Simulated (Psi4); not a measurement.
# TPSS/cc-pVDZ run of C2H2BrF3 (2-bromo-1,1,1-trifluoroethane)

What is the vertical ionisation energy of C2H2BrF3 (2-bromo-1,1,1-trifluoroethane) at TPSS/cc-pVDZ? 

The results are computed with Psi4 1.11.

1 further run of the same task is left out (set aside as unsound or not needed).

### Step 1. Starting point

C2H2BrF3: 8 atoms, total charge 0, spin state singlet. As SMILES, `FC(F)(F)CBr`. The coordinates come from a PBE0-D4/def2-TZVP relaxation.

Bond lengths: F1–C2 1.332 Å, C2–F3 1.332 Å, C2–F4 1.342 Å, C2–C5 1.510 Å, C5–Br6 1.922 Å, C5–H7 1.087 Å, C5–H8 1.087 Å. Some angles: F1–C2–F3 108.0°, F1–C2–F4 107.6°, F1–C2–C5 112.4°, F3–C2–F4 107.6°, F3–C2–C5 112.5°, F4–C2–C5 108.5°, C2–C5–Br6 112.4°, C2–C5–H7 108.9°, C2–C5–H8 108.9°, Br6–C5–H7 108.2°.

### Step 2. The energy at TPSS/cc-pVDZ

c2h2brf3.xyz

```xyz
8
C2H2BrF3
F     -0.617610    -1.087860     1.204820
C      0.254000    -0.649530     0.298010
F      1.413410    -0.426740     0.914470
F      0.449540    -1.639120    -0.587500
C     -0.248100     0.566100    -0.443520
Br    -0.560950     2.058650     0.726410
H     -1.186080     0.316740    -0.933490
H      0.495780     0.861790    -1.179220
```

run_ase.py

```python
import numpy as np
from ase.calculators.psi4 import Psi4
from ase.io import read

mol = read('c2h2brf3.xyz')
calc = Psi4(atoms=mol, method='tpss', basis='cc-pVDZ', memory='1600MB', num_threads=1, charge=0, multiplicity=1, label='psi4-calc', reference='rks')
calc.psi4.set_options({'puream': True, 'e_convergence': 1e-09, 'd_convergence': 1e-08, 'scf_type': 'pk', 'dft_radial_points': 99, 'dft_spherical_points': 590})
mol.calc = calc

print(f'energy: {mol.get_potential_energy():.6f} eV')
```

Command:

```bash
$ python run_ase.py
```

psi4-calc.dat, cut to the lines that bear on the results:

```text
[...]
  Running in c1 symmetry.
[...]
  Nuclear repulsion =  449.795899933837575
[...]
  Multiplicity = 1
[...]
  Nalpha       = 38
  Nbeta        = 38
[...]
    Number of basis functions: 107
[...]
   @RKS iter   1: -2950.79394398412751   -1.21368e+00   7.51714e-03 ADIIS/DIIS
[...]
   @RKS iter  12: -2951.04258408664600   -1.22782e-11   5.99072e-09 DIIS
[...]
    Orbital Energies [Eh]
    ---------------------
    Doubly Occupied:
       1A   -481.756306     2A    -61.977936     3A    -55.814210
       4A    -55.809937     5A    -55.809844     6A    -24.460563
       7A    -24.458658     8A    -24.458626     9A    -10.242796
      10A    -10.081080    11A     -8.500007    12A     -6.347045
      13A     -6.331863    14A     -6.331509    15A     -2.508996
      16A     -2.505235    17A     -2.504960    18A     -2.493618
      19A     -2.493616    20A     -1.243695    21A     -1.155268
      22A     -1.154704    23A     -0.791201    24A     -0.691352
      25A     -0.611718    26A     -0.543136    27A     -0.540771
      28A     -0.508014    29A     -0.437165    30A     -0.412162
      31A     -0.408450    32A     -0.394101    33A     -0.363961
      34A     -0.358949    35A     -0.349029    36A     -0.347916
[...]
  @RKS Final Energy: -2951.04258408664600
   => Energetics <=
    Nuclear Repulsion Energy =            449.7958999338375747
    One-Electron Energy =               -4999.0147521265571413
    Two-Electron Energy =                1732.4781306943691561
    DFT Exchange-Correlation Energy =    -134.3018625882959327
    Empirical Dispersion Energy =           0.0000000000000000
    VV10 Nonlocal Energy =                  0.0000000000000000
    Total Energy =                      -2951.0425840866460021
[...]
 Multipole Moments:
 ------------------------------------------------------------------------------------
     Multipole            Electronic (a.u.)      Nuclear  (a.u.)        Total (a.u.)
 ------------------------------------------------------------------------------------
 L = 1.  Multiply by 2.5417464519 to convert [e a0] to [Debye]
 Dipole X            :         -1.8053145            1.6746953           -0.1306193
 Dipole Y            :          7.4345232           -7.3152735            0.1192497
 Dipole Z            :          4.1320168           -4.7638848           -0.6318680
 Magnitude           :                                                    0.6561548
[...]
```

The script printed:

```text
energy: -80301.958930 eV
```

Run time: 81 s. Hardware: 1 thread of Intel Xeon 6975P-C (Granite Rapids), shared host; peak memory 0.88 GiB.

### Step 3. The doublet cation: energy and forces at UTPSS/cc-pVDZ

calc.inp

```
memory 1.6 GB

molecule mol {
  1 2
  F
  C 1 r2
  F 2 r3 1 a3
  F 2 r4 3 a4 1 d4
  C 2 r5 3 a5 1 d5
  Br 5 r6 2 a6 3 d6
  H 5 r7 2 a7 3 d7
  H 5 r8 7 a8 2 d8

  r2 = 1.331969
  r3 = 1.331875
  a3 = 108.03382
  r4 = 1.342256
  a4 = 107.56938
  d4 = -115.85285
  r5 = 1.509877
  a5 = 112.46515
  d5 = 124.6811
  r6 = 1.922061
  a6 = 112.3581
  d6 = -60.92689
  r7 = 1.087225
  a7 = 108.87871
  d7 = 179.25938
  r8 = 1.087219
  a8 = 110.3471
  d8 = 119.45664
  units angstrom
  symmetry c1
  no_reorient
  no_com
}

set reference uks
set puream true
set e_convergence 1e-09
set d_convergence 1e-08
set scf_type pk
set dft_radial_points 99
set dft_spherical_points 590
set maxiter 100

gradient("tpss/cc-pVDZ")
print_variables()
```

Command:

```bash
$ psi4 calc.inp calc.out -n 1
```

calc.out, cut to the lines that bear on the results:

```text
[...]
  Running in c1 symmetry.
[...]
  Nuclear repulsion =  449.795839803240369
[...]
  Multiplicity = 2
[...]
  Nalpha       = 38
  Nbeta        = 37
[...]
    Number of basis functions: 107
[...]
   @UKS iter   1: -2950.44289967925579   -8.62636e-01   6.81356e-03 DIIS/ADIIS
[...]
   @UKS iter  30: -2950.64501091391730   -5.91172e-12   6.98542e-09 DIIS
[...]
   @S^2 Observed:                7.513946228E-01
[...]
  @UKS Final Energy: -2950.64501091391730
   => Energetics <=
    Nuclear Repulsion Energy =            449.7958398032403693
    One-Electron Energy =               -4979.2218776670160878
    Two-Electron Energy =                1712.7039489503467848
    DFT Exchange-Correlation Energy =    -133.9229220004886258
    Empirical Dispersion Energy =           0.0000000000000000
    VV10 Nonlocal Energy =                  0.0000000000000000
    Total Energy =                      -2950.6450109139173037
[...]
 Multipole Moments:
 ------------------------------------------------------------------------------------
     Multipole            Electronic (a.u.)      Nuclear  (a.u.)        Total (a.u.)
 ------------------------------------------------------------------------------------
 L = 1.  Multiply by 2.5417464519 to convert [e a0] to [Debye]
 Dipole X            :         -9.2168689            8.2451267           -0.9717422
 Dipole Y            :         -1.8447974            2.7015629            0.8567654
 Dipole Z            :         -1.3108509            1.9318142            0.6209634
 Magnitude           :                                                    1.4366369
[...]
  -Total Gradient:
     Atom            X                  Y                   Z
    ------   -----------------  -----------------  -----------------
       1        0.009511095836    -0.005595278770     0.010952748952
       2       -0.047611510185     0.027404511903     0.020031654368
       3        0.009520151188     0.008749696351    -0.008769572280
       4        0.003936438680    -0.010189051364    -0.007401265343
       5        0.020363491045    -0.018590603791    -0.013534839558
       6        0.002089743600     0.001219789117     0.000886544133
       7        0.001128969054    -0.008540810813     0.008652742348
       8        0.001097324779     0.005533341973    -0.010820767996
[...]
```

It took 5.3 min on 1 thread of Intel Xeon 6975P-C (Granite Rapids), shared host; peak memory 0.85 GiB.

### Step 4. Results

Level: TPSS/cc-pVDZ.

```
                                          quantity           value
                    singlet C2H2BrF3: total energy  -2951.04258 Eh
                   singlet C2H2BrF3: dipole moment          1.67 D
                     singlet C2H2BrF3: HOMO energy        -7.11 eV
                     singlet C2H2BrF3: LUMO energy        -1.14 eV
                   singlet C2H2BrF3: HOMO–LUMO gap         5.97 eV
                      doublet cation: total energy  -2950.64501 Eh
doublet cation: HOMO energy (highest over α and β)       -14.42 eV
 doublet cation: LUMO energy (lowest over α and β)       -14.25 eV
                              doublet cation: ⟨S²⟩           0.751
          doublet cation: largest force on an atom      3.007 eV/Å
vertical ionisation energy (to the doublet cation)       10.819 eV
```

In words: Removing an electron at fixed nuclei costs 10.82 eV (249 kcal/mol). The negative HOMO energy of the first species, 7.11 eV, lies 3.71 eV below that difference.
